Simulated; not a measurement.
# La2AlN2: from a guess to a relaxed structure

Where does this trial cell of La2AlN2 go when cell and atoms are let free?

Computed with an electronic-structure code (DFT PBE, scalar-relativistic, plane waves, PAW, unless a step's input says otherwise).

2 further runs of the same task are left out: 1 that didn't finish, 1 set aside as unsound or not needed. Runs told in other sessions of the task aren't counted.

**1. The starting structure**

It takes space group P4/mmm (No. 123, tetragonal). Conventional cell: a = 4.232 Å, b = 4.232 Å, c = 5.782 Å, α = 90.00°, β = 90.00°, γ = 90.00°. Around La (site symmetry 4mm) lie 4 N at 2.48 Å and 1 La at 2.60 Å. Around Al (site symmetry 4/mmm) lie 8 La at 3.39 Å and 8 N at 3.58 Å. N (site symmetry mmm) is surrounded by 4 La at 2.48 Å and 4 Al at 3.58 Å.

Structure file:

```
La Al N
1.0
     4.23184    0.00000    0.00000
     0.00000    4.23184    0.00000
     0.00000    0.00000    5.78240
La Al N
2 1 2
Direct
  0.50000 0.50000 0.27518
  0.50000 0.50000 0.72482
  0.00000 0.00000 0.00000
  0.50000 0.00000 0.50000
  0.00000 0.50000 0.50000
```

A structure generator made this guess: random cell by space group and Wyckoff sites (P4/mmm, No. 123). The dimensions are guesses.

**2. A first look at the guess**

input.yaml reads:

```yaml
crystal:
  lattice:
    - [4.23184276, 0.0, 0.0]
    - [0.0, 4.23184276, 0.0]
    - [0.0, 0.0, 5.78240137]
  atoms:
    - { symbol: La, position: [0.5, 0.5, 0.27517504] }
    - { symbol: La, position: [0.5, 0.5, 0.72482496] }
    - { symbol: Al, position: [0.0, 0.0, 0.0] }
    - { symbol: "N", position: [0.5, 0.0, 0.5] }
    - { symbol: "N", position: [0.0, 0.5, 0.5] }
basis:
  ecutwfc: 420
kpoints:
  mp_grid: { grid: [4, 4, 4] }
hamiltonian:
  xc: pbe
scf:
  occupations: { method: gaussian, width: 0.1 }
  lower_state_search: "off"
output:
  forces: true
  stress: true
  eigenvalues: true
```

On the command line:

```bash
$ dft run input.yaml --threads 1 --pin off --max-ram 2560MiB --backend cpu --events-out ev --progress --plain --runs-dir out
```

Output, shortened:

```text
[...]
SCF converged after 9 iterations
Free energy (F): -13804.361031 eV
[...]
E sigma→0 (E₀):  -13804.354960 eV
Entropy (-TS):   -0.012143 eV (-2.429 meV/atom)
Fermi energy:    9.313218 eV
[...]
--- Forces (eV/Å), atoms counted from 1 ---
  atom   1  La     0.00000000     0.00000000    -1.98773499
  atom   2  La     0.00000000     0.00000000     1.98773499
  atom   3  Al    -0.00000000     0.00000000     0.00000000
  atom   4  N      0.00000000     0.00000000     0.00000000
  atom   5  N      0.00000000    -0.00000000     0.00000000
[...]
--- Stress (GPa, compression-positive) ---
       -3.634382       0.000000       0.000000
        0.000000      -3.634382       0.000000
        0.000000       0.000000      19.605444
  P = ⅓ Tr σ = 4.1122 GPa (41.122 kbar)
--- Band table (eV; the first three rows and the last of 18) ---
  k-point 0: bands = ["-22.8734", "-21.6225", "-9.3388", "-6.4618", "-6.4618", "-5.2830", "-5.2830", "-3.6399", "-2.8560", "-2.8165", "4.5609", "6.2451", "6.2451", "6.5836", "7.0466", "8.8198", "8.8198", "9.3520", "10.5798", "11.3046", "11.3046", "11.8144", "12.3545"]
[...]
```

It took 7.6 s on 1 thread of Intel Xeon at 2.50GHz (Skylake/Cascade Lake), shared host; peak memory 0.39 GiB.

From the probe: pressure 4.1 GPa, largest force 1.99 eV/Å, gap on this mesh none (metal). A cheap, loose relaxation comes first.

**3. Coarse relaxation**

Changes to input.yaml since step 2:

```diff
@@ -24 +24,6 @@
   eigenvalues: true
+relax:
+  adjacent_minimum: "off"
+  f_tol: 0.04
+  max_steps: 70
+  cell: { stress_tol: 0.4 }
```

On the command line:

```bash
$ dft run input.yaml --threads 1 --pin off --max-ram 2560MiB --backend cpu --events-out ev --progress --plain --runs-dir out
```

Output:

```text
Warning: RAYON_NUM_THREADS=1 ignored (pool sized by the plan → 1); use --threads N
Engine: dft, x86_64-unknown-linux-gnu
Pseudopotentials: kind: paw
Pseudopotential: La, paw, valence charge 11, recommended cutoff 420 eV (normal), La.paw
Pseudopotential: Al, paw, valence charge 3, recommended cutoff 420 eV (normal), Al.paw
Pseudopotential: N, paw, valence charge 5, recommended cutoff 420 eV (normal), N.paw
Functional definition: PBE
  parameter kappa = 0.804
  parameter beta = 0.06672455060314922
  exchange = pbe_x(kappa = kappa, mu = beta*pi^2/3)
  correlation = pbe_c(beta = beta)
Crystal: 5 atoms, lattice volume = 103.554 Å³
Basis set: ecut = 420 eV, 2003 PW (Γ), exchange–correlation on 60×60×80 points (8 copies of the dense FFT grid, shifted against one another)
Bands: 23, of which v1, the nominal top of the filled ones, is band 18 counted from 1 (17 counted from 0)
Symmetry: 16 space group operations
Space group: P4/mmm (ITA 123), of the structure as read, at distance tolerance 4.7e-5 Å
k-points: 18 of 64
Non-local potential: La, projectors of the file, l = 0: 3, l = 1: 2, l = 2: 2, l = 3: 3
Non-local potential: Al, projectors of the file, l = 0: 2, l = 1: 2, l = 2: 1
Non-local potential: N, projectors of the file, l = 0: 2, l = 1: 2, l = 2: 1
PAW form: soft (Blöchl's): semilocal exchange-correlation on the pseudo side does not see the compensation charge
PAW one-centre angular grid: La, 590 points (default); XC on 64 Gauss nodes
PAW one-centre angular grid: Al, 110 points (default); XC on 64 Gauss nodes
PAW one-centre angular grid: N, 110 points (default); XC on 64 Gauss nodes
Initial density: superposition of atomic densities (neutral atoms: chi_scale 0, normalization atom), corrected by the library's trained network
Initial wavefunctions: pseudopotential atomic-orbital guess
Functional: x = pbe(κ = 0.804, μ = 0.2195149727645171), c = pbe(β = 0.06672455060314922)
SCF iter   1: F=—  HF=-13804.444687 eV  |F-HF|=—  |Δ(HF+E_count)|=         —  Δρ=1.79e-2  dr2=6.71e-1  ethr=1.77e-3  ⟨swp⟩=5.9  Hψ=2148  notcnv=0
preconditioner: auto → Kerker (q_TF=auto, 2.277 Å⁻¹)  [metal: Δε(μ)=0.081 eV  Ē_g=10.079 eV  σ=0.100 eV  W_gap=0.43  n_scr=20 (ndim 8)  ℏωp=20.3 eV  f_vac=0.000  D(μ)=3.25/eV (n_scr^D=28)]
SCF iter   2: F=—  HF=-13804.375770 eV  |F-HF|=—  |Δ(HF+E_count)|=   6.89e-2  Δρ=5.77e-3  dr2=9.16e-2  ethr=1.77e-3  ⟨swp⟩=2.9  Hψ=723  notcnv=0  defer=13
SCF iter   3: F=—  HF=-13804.364042 eV  |F-HF|=—  |Δ(HF+E_count)|=   1.17e-2  Δρ=2.43e-3  dr2=1.76e-2  ethr=2.62e-4  ⟨swp⟩=1.8  Hψ=439  notcnv=0  defer=13
SCF iter   4: F=—  HF=-13804.360887 eV  |F-HF|=—  |Δ(HF+E_count)|=   3.16e-3  Δρ=7.14e-4  dr2=9.43e-4  ethr=5.03e-5  ⟨swp⟩=2.3  Hψ=537  notcnv=0  defer=13
SCF iter   5: F=—  HF=-13804.360904 eV  |F-HF|=—  |Δ(HF+E_count)|=   1.73e-5  Δρ=2.16e-4  dr2=1.15e-4  ethr=2.69e-6  ⟨swp⟩=2.0  Hψ=634  notcnv=0  defer=13
SCF iter   6: F=—  HF=-13804.360943 eV  |F-HF|=—  |Δ(HF+E_count)|=   3.87e-5  Δρ=1.16e-4  dr2=2.01e-5  ethr=3.28e-7  ⟨swp⟩=2.2  Hψ=610  notcnv=0  defer=13
SCF iter   7: F=—  HF=-13804.361031 eV  |F-HF|=—  |Δ(HF+E_count)|=   8.85e-5  Δρ=4.71e-5  dr2=3.72e-6  ethr=5.74e-8  ⟨swp⟩=2.1  Hψ=544  notcnv=0  defer=13
SCF iter   8: F=—  HF=-13804.361031 eV  |F-HF|=—  |Δ(HF+E_count)|=   6.22e-8  Δρ=9.97e-6  dr2=1.48e-7  ethr=1.06e-8  ⟨swp⟩=2.1  Hψ=459  notcnv=0  defer=13
SCF iter   9: F=-13804.361031 eV  HF=-13804.361031 eV  |F-HF|=3.46e-11  |Δ(HF+E_count)|=   3.28e-8  Δρ=1.74e-6  dr2=5.15e-9  ethr=2.86e-10  ⟨swp⟩=9.0  Hψ=1832  notcnv=0
SCF 1 converged in 9 iterations: F = -13804.361031 eV  dr2 = 5.15e-9
relax step   1: F+E_penalty+E_count = -13804.36103138 eV  Δ(F+E_penalty+E_count) = +0.000e0 eV  max|allowed force component| = 1.988e0 eV/Å  Δτ_max = 0.0000 Å  P = +4.112 GPa  Ω = 103.554 Å³  (9 SCF iters, dr2 threshold 1.00e-7 eV, accepted)
Crystal: 5 atoms, lattice volume = 105.328 Å³
Basis set: ecut = 420 eV, 2045 PW (Γ), exchange–correlation on 60×60×80 points (8 copies of the dense FFT grid, shifted against one another)
Initial density: handed on by an earlier stage of this run
Initial wavefunctions: those handed on with the density
SCF iter   1: F=—  HF=-13805.380680 eV  |F-HF|=—  |Δ(HF+E_count)|=         —  Δρ=3.20e-2  dr2=3.95e0  ethr=3.10e-3  ⟨swp⟩=11.6  Hψ=2836  notcnv=0
preconditioner: auto → Kerker (q_TF=auto, 2.271 Å⁻¹)  [metal: Δε(μ)=0.072 eV  Ē_g=9.908 eV  σ=0.100 eV  W_gap=0.36  n_scr=20 (ndim 8)  ℏωp=20.1 eV  f_vac=0.000  D(μ)=3.72/eV (n_scr^D=28)]
SCF iter   2: F=—  HF=-13805.035064 eV  |F-HF|=—  |Δ(HF+E_count)|=   3.46e-1  Δρ=1.26e-2  dr2=8.38e-1  ethr=3.10e-3  ⟨swp⟩=2.9  Hψ=661  notcnv=0  defer=15
SCF iter   3: F=—  HF=-13804.915471 eV  |F-HF|=—  |Δ(HF+E_count)|=   1.20e-1  Δρ=3.46e-3  dr2=3.94e-2  ethr=2.39e-3  ⟨swp⟩=4.0  Hψ=666  notcnv=0  defer=15
SCF iter   4: F=—  HF=-13804.910451 eV  |F-HF|=—  |Δ(HF+E_count)|=   5.02e-3  Δρ=1.05e-3  dr2=1.20e-3  ethr=1.13e-4  ⟨swp⟩=2.5  Hψ=800  notcnv=0  defer=16
SCF iter   5: F=—  HF=-13804.910317 eV  |F-HF|=—  |Δ(HF+E_count)|=   1.34e-4  Δρ=2.40e-4  dr2=7.26e-5  ethr=3.42e-6  ⟨swp⟩=2.1  Hψ=652  notcnv=0  defer=16
SCF iter   6: F=—  HF=-13804.910223 eV  |F-HF|=—  |Δ(HF+E_count)|=   9.45e-5  Δρ=6.79e-5  dr2=4.27e-6  ethr=2.08e-7  ⟨swp⟩=2.3  Hψ=651  notcnv=0  defer=16
SCF iter   7: F=-13804.910223 eV  HF=-13804.910223 eV  |F-HF|=1.35e-7  |Δ(HF+E_count)|=   5.08e-7  Δρ=1.30e-5  dr2=3.34e-7  ethr=1.43e-9  ⟨swp⟩=12.3  Hψ=2603  notcnv=0
SCF 2 converged in 7 iterations: F = -13804.910223 eV  dr2 = 3.34e-7
relax step   2: F+E_penalty+E_count = -13804.91022296 eV  Δ(F+E_penalty+E_count) = -5.492e-1 eV  max|allowed force component| = 5.738e-1 eV/Å  Δτ_max = 0.0782 Å  P = +0.077 GPa  Ω = 105.328 Å³  energy of the carried Pulay correction = -1.958e-3 eV  (7 SCF iters, dr2 threshold 5.00e-7 eV, accepted)
Crystal: 5 atoms, lattice volume = 106.428 Å³
Basis set: ecut = 420 eV, 2125 PW (Γ), exchange–correlation on 60×60×80 points (8 copies of the dense FFT grid, shifted against one another)
iter 1 solved again at ethr=1.20e-3 eV; its pass at ethr=3.10e-3 eV (dr2=4.21e-1 eV) is discarded
SCF iter   1: F=—  HF=-13805.280928 eV  |F-HF|=—  |Δ(HF+E_count)|=         —  Δρ=1.27e-2  dr2=4.21e-1  ethr=1.20e-3  ⟨swp⟩=1.3  Hψ=3535  notcnv=0
preconditioner: auto → Kerker (q_TF=auto, 2.267 Å⁻¹)  [metal: Δε(μ)=0.069 eV  Ē_g=10.130 eV  σ=0.100 eV  W_gap=0.36  n_scr=20 (ndim 8)  ℏωp=20.0 eV  f_vac=0.000  D(μ)=3.52/eV (n_scr^D=28)]
SCF iter   2: F=—  HF=-13805.242027 eV  |F-HF|=—  |Δ(HF+E_count)|=   3.89e-2  Δρ=4.28e-3  dr2=4.95e-2  ethr=1.20e-3  ⟨swp⟩=1.9  Hψ=461  notcnv=0
SCF iter   3: F=—  HF=-13805.234458 eV  |F-HF|=—  |Δ(HF+E_count)|=   7.57e-3  Δρ=1.71e-3  dr2=5.93e-3  ethr=1.41e-4  ⟨swp⟩=2.8  Hψ=764  notcnv=0
SCF iter   4: F=—  HF=-13805.233550 eV  |F-HF|=—  |Δ(HF+E_count)|=   9.08e-4  Δρ=4.21e-4  dr2=2.42e-4  ethr=1.70e-5  ⟨swp⟩=2.6  Hψ=675  notcnv=0  defer=1
SCF iter   5: F=—  HF=-13805.233351 eV  |F-HF|=—  |Δ(HF+E_count)|=   1.99e-4  Δρ=1.17e-4  dr2=1.84e-5  ethr=6.92e-7  ⟨swp⟩=2.4  Hψ=723  notcnv=0  defer=1
SCF iter   6: F=—  HF=-13805.233354 eV  |F-HF|=—  |Δ(HF+E_count)|=   3.34e-6  Δρ=3.10e-5  dr2=1.62e-6  ethr=5.27e-8  ⟨swp⟩=2.1  Hψ=688  notcnv=0  defer=1
SCF iter   7: F=-13805.233354 eV  HF=-13805.233354 eV  |F-HF|=6.14e-8  |Δ(HF+E_count)|=   9.54e-9  Δρ=6.10e-6  dr2=1.14e-7  ethr=1.43e-9  ⟨swp⟩=8.8  Hψ=2414  notcnv=0
SCF 3 converged in 7 iterations: F = -13805.233354 eV  dr2 = 1.14e-7
relax step   3: F+E_penalty+E_count = -13805.23335379 eV  Δ(F+E_penalty+E_count) = -3.231e-1 eV  max|allowed force component| = 1.831e-1 eV/Å  Δτ_max = 0.0554 Å  P = +0.955 GPa  Ω = 106.428 Å³  energy of the carried Pulay correction = -3.155e-3 eV  (7 SCF iters, dr2 threshold 5.00e-7 eV, accepted)
[... from here on, the SCF cycles and remarks between the steps are left out ...]
relax step   4: F+E_penalty+E_count = -13805.43586213 eV  Δ(F+E_penalty+E_count) = -2.025e-1 eV  max|allowed force component| = 1.174e-1 eV/Å  Δτ_max = 0.0442 Å  P = +0.744 GPa  Ω = 108.016 Å³  energy of the carried Pulay correction = -4.862e-3 eV  (7 SCF iters, dr2 threshold 5.00e-7 eV, accepted)
relax step   5: F+E_penalty+E_count = -13805.56501506 eV  Δ(F+E_penalty+E_count) = -1.292e-1 eV  max|allowed force component| = 1.859e-1 eV/Å  Δτ_max = 0.0453 Å  P = +0.284 GPa  Ω = 109.512 Å³  energy of the carried Pulay correction = -6.448e-3 eV  (7 SCF iters, dr2 threshold 5.00e-7 eV, accepted)
relax step   6: F+E_penalty+E_count = -13805.64394459 eV  Δ(F+E_penalty+E_count) = -7.893e-2 eV  max|allowed force component| = 2.878e-1 eV/Å  Δτ_max = 0.0187 Å  P = +0.853 GPa  Ω = 108.116 Å³  energy of the carried Pulay correction = -4.969e-3 eV  (7 SCF iters, dr2 threshold 5.00e-7 eV, accepted)
relax step   7: F+E_penalty+E_count = -13805.65222274 eV  Δ(F+E_penalty+E_count) = -8.278e-3 eV  max|allowed force component| = 1.290e-1 eV/Å  Δτ_max = 0.0046 Å  P = -0.148 GPa  Ω = 108.218 Å³  energy of the carried Pulay correction = -5.078e-3 eV  (7 SCF iters, dr2 threshold 5.00e-7 eV, accepted)
relax step   8: F+E_penalty+E_count = -13805.65334751 eV  Δ(F+E_penalty+E_count) = -1.125e-3 eV  max|allowed force component| = 5.274e-3 eV/Å  Δτ_max = 0.0035 Å  P = -0.040 GPa  Ω = 108.529 Å³  energy of the carried Pulay correction = -5.409e-3 eV  (7 SCF iters, dr2 threshold 5.00e-7 eV, accepted)
relax step   9: F+E_penalty+E_count = -13805.85449090 eV  Δ(F+E_penalty+E_count) = -2.011e-1 eV  max|allowed force component| = 3.481e-3 eV/Å  Δτ_max = 0.0000 Å  P = +1.568 GPa  Ω = 108.529 Å³  stress off target by 4.36e0 GPa  SCF on the basis re-selected at this cell (its energy is not comparable with the rows above)  (6 SCF iters)
relax step  10: F+E_penalty+E_count = -13805.94037522 eV  Δ(F+E_penalty+E_count) = -8.588e-2 eV  max|allowed force component| = 1.658e-2 eV/Å  Δτ_max = 0.0300 Å  P = +1.145 GPa  Ω = 109.942 Å³  energy of the carried Pulay correction = -2.054e-3 eV  (7 SCF iters, dr2 threshold 5.00e-7 eV, accepted)
relax step  11: F+E_penalty+E_count = -13805.99138916 eV  Δ(F+E_penalty+E_count) = -5.101e-2 eV  max|allowed force component| = 1.182e-2 eV/Å  Δτ_max = 0.0335 Å  P = +0.558 GPa  Ω = 112.160 Å³  energy of the carried Pulay correction = -5.311e-3 eV  (7 SCF iters, dr2 threshold 5.00e-7 eV, accepted)
relax step  12: F+E_penalty+E_count = -13806.00658564 eV  Δ(F+E_penalty+E_count) = -1.520e-2 eV  max|allowed force component| = 2.897e-2 eV/Å  Δτ_max = 0.0307 Å  P = +0.409 GPa  Ω = 113.736 Å³  energy of the carried Pulay correction = -8.025e-3 eV  (6 SCF iters, dr2 threshold 5.00e-7 eV, accepted)
relax step  13: F+E_penalty+E_count = -13806.00624918 eV  Δ(F+E_penalty+E_count) = +3.365e-4 eV  max|allowed force component| = 2.351e-2 eV/Å  Δτ_max = 0.0032 Å  P = +0.050 GPa  Ω = 114.593 Å³  energy of the carried Pulay correction = -9.342e-3 eV  (6 SCF iters, dr2 threshold 4.61e-7 eV, accepted)
relax step  14: F+E_penalty+E_count = -13806.03682123 eV  Δ(F+E_penalty+E_count) = -3.057e-2 eV  max|allowed force component| = 2.129e-2 eV/Å  Δτ_max = 0.0000 Å  P = +0.270 GPa  Ω = 114.593 Å³  stress off target by 8.20e-1 GPa  SCF on the basis re-selected at this cell (its energy is not comparable with the rows above)  (6 SCF iters)
relax step  15: F+E_penalty+E_count = -13806.04036120 eV  Δ(F+E_penalty+E_count) = -3.540e-3 eV  max|allowed force component| = 1.820e-3 eV/Å  Δτ_max = 0.0148 Å  P = -0.026 GPa  Ω = 115.859 Å³  energy of the carried Pulay correction = -1.502e-3 eV  (6 SCF iters, dr2 threshold 5.00e-7 eV, accepted)
iter 1 solved again at ethr=1.36e-7 eV; its pass at ethr=3.10e-3 eV (dr2=4.76e-5 eV) is discarded
SCF iter   1: F=—  HF=-13806.042105 eV  |F-HF|=—  |Δ(HF+E_count)|=         —  Δρ=7.21e-5  dr2=7.38e-7  ethr=1.36e-7  ⟨swp⟩=3.2  Hψ=3296  notcnv=0
preconditioner: auto → Kerker (q_TF=auto, 2.235 Å⁻¹)  [metal: Δε(μ)=0.091 eV  Ē_g=10.254 eV  σ=0.100 eV  W_gap=0.48  n_scr=16 (ndim 8)  ℏωp=19.2 eV  f_vac=0.000  D(μ)=5.45/eV (n_scr^D=54)]
SCF iter   2: F=—  HF=-13806.042141 eV  |F-HF|=—  |Δ(HF+E_count)|=   3.62e-5  Δρ=3.74e-5  dr2=1.98e-7  ethr=2.11e-9  ⟨swp⟩=2.1  Hψ=589  notcnv=0
SCF iter   3: F=—  HF=-13806.042142 eV  |F-HF|=—  |Δ(HF+E_count)|=   1.36e-6  Δρ=5.24e-6  dr2=1.50e-8  ethr=5.67e-10  ⟨swp⟩=2.0  Hψ=681  notcnv=0
SCF iter   4: F=—  HF=-13806.042142 eV  |F-HF|=—  |Δ(HF+E_count)|=   2.38e-8  Δρ=1.12e-6  dr2=3.74e-9  ethr=4.28e-11  ⟨swp⟩=2.3  Hψ=698  notcnv=0
iter 5 did not close the SCF: its close was put off for the readings that it lacked (scf_convergence_deferred on its scf_iter line)
SCF iter   5: F=-13806.042142 eV  HF=-13806.042142 eV  |F-HF|=4.17e-10  |Δ(HF+E_count)|=  6.44e-10  Δρ=4.17e-7  dr2=6.64e-10  ethr=1.07e-11  ⟨swp⟩=2.3  Hψ=646  notcnv=0
SCF iter   6: F=-13806.042142 eV  HF=-13806.042142 eV  |F-HF|=1.27e-11  |Δ(HF+E_count)|=  2.00e-11  Δρ=5.45e-8  dr2=1.05e-11  ethr=1.90e-12  ⟨swp⟩=4.2  Hψ=1598  notcnv=0
SCF 16 converged in 6 iterations: F = -13806.042142 eV  dr2 = 1.05e-11
relax step  16: F+E_penalty+E_count = -13806.04214217 eV  Δ(F+E_penalty+E_count) = -1.781e-3 eV  max|allowed force component| = 2.106e-3 eV/Å  Δτ_max = 0.0000 Å  P = -0.018 GPa  Ω = 115.859 Å³  stress off target by 7.84e-2 GPa  SCF on the basis re-selected at this cell (its energy is not comparable with the rows above)  (6 SCF iters)
basis re-selected at this cell: Δ(F+E_penalty+E_count) = -1.781e-3 eV, ΔP = +0.008 GPa vs the last step (what re-selecting the basis moved, of the pressure what is left beyond the Pulay correction that the steps carried, after the strain that the cell walked since its last selection, with what the two solves' SCF thresholds leave and, on support functions, any second-order correction that the steps lacked; it is no measure of the basis error at this ecutwfc). This SCF's stress stands 7.84e-2 GPa from its target on what of the cell is left free (relax.cell.stress_tol is 4.00e-1 GPa) and its largest allowed force component is 2.11e-3 eV/Å (relax.f_tol is 4.00e-2 eV/Å): within both
SCF converged after 6 iterations
Free energy (F): -13806.042142 eV
Harris-Foulkes:  -13806.042142 eV  (|F-HF|=1.27e-11)
Internal energy: -13806.014876 eV  (E = F + TS)
E sigma→0 (E₀):  -13806.028509 eV
Entropy (-TS):   -0.027266 eV (-5.453 meV/atom)
Fermi energy:    8.279937 eV
--- Per-component energies (eV) ---
  E_band       = -101.953713
  E_kinetic    = 658.555587
  E_local      = -2114.670030  (includes V_loc(G=0)·N_el)
  E_nonlocal   = 296.287700
  E_hartree    = 849.108804
  E_xc         = -435.127882
  E_vxc        = -472.125055  (∫ρ·V_xc dr)
  E_paw        = -11554.172456  (= ΣΔE_a)
  E_vpaw       = -168.219594  (= ΣTr[D̂ρ^β])
  E_aug_tail   = 0.000175  (compensation charges beyond the density's cutoff)
  E_ewald      = -1505.996774
  E_smearing   = -0.027266  (= −TS)
  E_closure    = 0.000000  (closes the sum)
  Σ components = -13806.042142   (vs F -13806.042142, Δ=0.00e0)
--- Forces (eV/Å), atoms counted from 1 ---
  atom   1  La     0.00000000     0.00000000     0.00210586
  atom   2  La     0.00000000     0.00000000    -0.00210586
  atom   3  Al     0.00000000     0.00000000     0.00000000
  atom   4  N      0.00000000     0.00000000     0.00000000
  atom   5  N      0.00000000    -0.00000000     0.00000000
  max |Σ_I F_I| component: 8.67e-19 eV/Å
--- Stress (GPa, compression-positive) ---
       -0.066488       0.000000       0.000000
        0.000000      -0.066488       0.000000
        0.000000       0.000000       0.078444
  P = ⅓ Tr σ = -0.0182 GPa (-0.182 kbar)
--- Band table (eV; the first three rows and the last of 18) ---
  k-point 0: bands = ["-23.4727", "-23.2391", "-9.0972", "-6.9823", "-6.9823", "-6.6689", "-6.6513", "-6.6513", "-3.4487", "-3.2023", "2.8149", "5.1314", "5.1314", "5.2266", "5.4574", "8.3651", "8.4616", "8.7375", "8.7375", "9.8952", "10.7657", "11.0170", "11.0170"]
  k-point 1: bands = ["-23.4723", "-23.2395", "-9.0886", "-6.9815", "-6.9815", "-6.6916", "-6.6522", "-6.6522", "-3.4486", "-3.1811", "2.7430", "5.1381", "5.1381", "5.4533", "5.5176", "7.7035", "8.7432", "8.7432", "8.9747", "10.0052", "10.6359", "10.6647", "10.9407"]
  k-point 2: bands = ["-23.4719", "-23.2399", "-9.0799", "-6.9807", "-6.9807", "-6.7142", "-6.6531", "-6.6531", "-3.4486", "-3.1600", "2.6778", "5.1449", "5.1449", "5.4495", "5.9219", "7.1735", "8.7491", "8.7491", "9.3622", "10.1713", "10.1771", "10.5012", "10.8623"]
  k-point 17: bands = ["-23.3032", "-23.0936", "-8.4318", "-8.4318", "-8.0137", "-7.4524", "-7.4524", "-6.4188", "-2.9487", "-2.9487", "4.0052", "5.3613", "6.1290", "6.5177", "6.5177", "8.0853", "8.1203", "8.1203", "8.4845", "9.9642", "10.1952", "10.2871", "10.7386"]
--- Relaxed structure (13 steps of the walk, 13 accepted, 3 SCFs on fresh bases) ---
  F+E_penalty+E_count = -13806.04214217 eV   max|allowed force component| = 2.106e-3 eV/Å   (the final SCF, on the basis selected at the relaxed cell)
  cell:  # Å, volume = 115.8594 Å³
    - [3.746718615318834, -1.3884734153526508e-33, 0.0]
    - [-2.2562692999480574e-33, 3.746718615318834, 0.0]
    - [0.0, 0.0, 8.253331031758782]
  atoms:
    - { symbol: La, position: [0.5, 0.5, 0.3091634007872277] }
    - { symbol: La, position: [0.5, 0.5, 0.6908365992127721] }
    - { symbol: Al, position: [-2.673293473766425e-35, -4.773262162635313e-36, 3.7500066256573423e-19] }
    - { symbol: N, position: [0.5, 1.0044294681150561e-36, 0.5] }
    - { symbol: N, position: [-3.162175073291465e-35, 0.5, 0.5] }
```

Wall time 2.2 min (1 thread of Intel Xeon at 2.50GHz (Skylake/Cascade Lake), shared host); peak memory 0.42 GiB.

Step by step:

| step | energy from step 1 (eV/cell) | largest force component (eV/Å) | pressure (GPa) | volume (Å³) |
| --- | --- | --- | --- | --- |
| 1 | 0.0000 | 1.9877 | 4.11 | 103.55 |
| 2 | -0.5492 | 0.5738 | 0.08 | 105.33 |
| 3 | -0.8723 | 0.1831 | 0.96 | 106.43 |
| 4 | -1.0748 | 0.1174 | 0.74 | 108.02 |
| 5 | -1.2040 | 0.1859 | 0.28 | 109.51 |
| 6 | -1.2829 | 0.2878 | 0.85 | 108.12 |
| 7 | -1.2912 | 0.1290 | -0.15 | 108.22 |
| 8 | -1.2923 | 0.0053 | -0.04 | 108.53 |
| 9 | -1.4935 | 0.0035 | 1.57 | 108.53 |
| 10 | -1.5793 | 0.0166 | 1.15 | 109.94 |
| 11 | -1.6304 | 0.0118 | 0.56 | 112.16 |
| 12 | -1.6456 | 0.0290 | 0.41 | 113.74 |
| 13 | -1.6452 | 0.0235 | 0.05 | 114.59 |
| 14 | -1.6758 | 0.0213 | 0.27 | 114.59 |
| 15 | -1.6793 | 0.0018 | -0.03 | 115.86 |
| 16 | -1.6811 | 0.0021 | -0.02 | 115.86 |

Step 1 is the start. Steps 9, 14, 16 each repeat the geometry before them on a plane-wave basis chosen anew, so the energy can jump there without any move.

|  | before | after | change |
| --- | --- | --- | --- |
| a (Å) | 4.232 | 3.747 | -11.5 % |
| b (Å) | 4.232 | 3.747 | -11.5 % |
| c (Å) | 5.782 | 8.253 | +42.7 % |
| volume (Å³/atom) | 20.71 | 23.17 | +11.9 % |
| shortest distance (Å) | 2.483 | 2.447 | -1.4 % |
| space group (0.01 Å) | P4/mmm | P4/mmm | same |


Forces and stress were held to the start's 16 operations: a distortion of lower symmetry was not tested.

(Continued in part 2 of 3.)
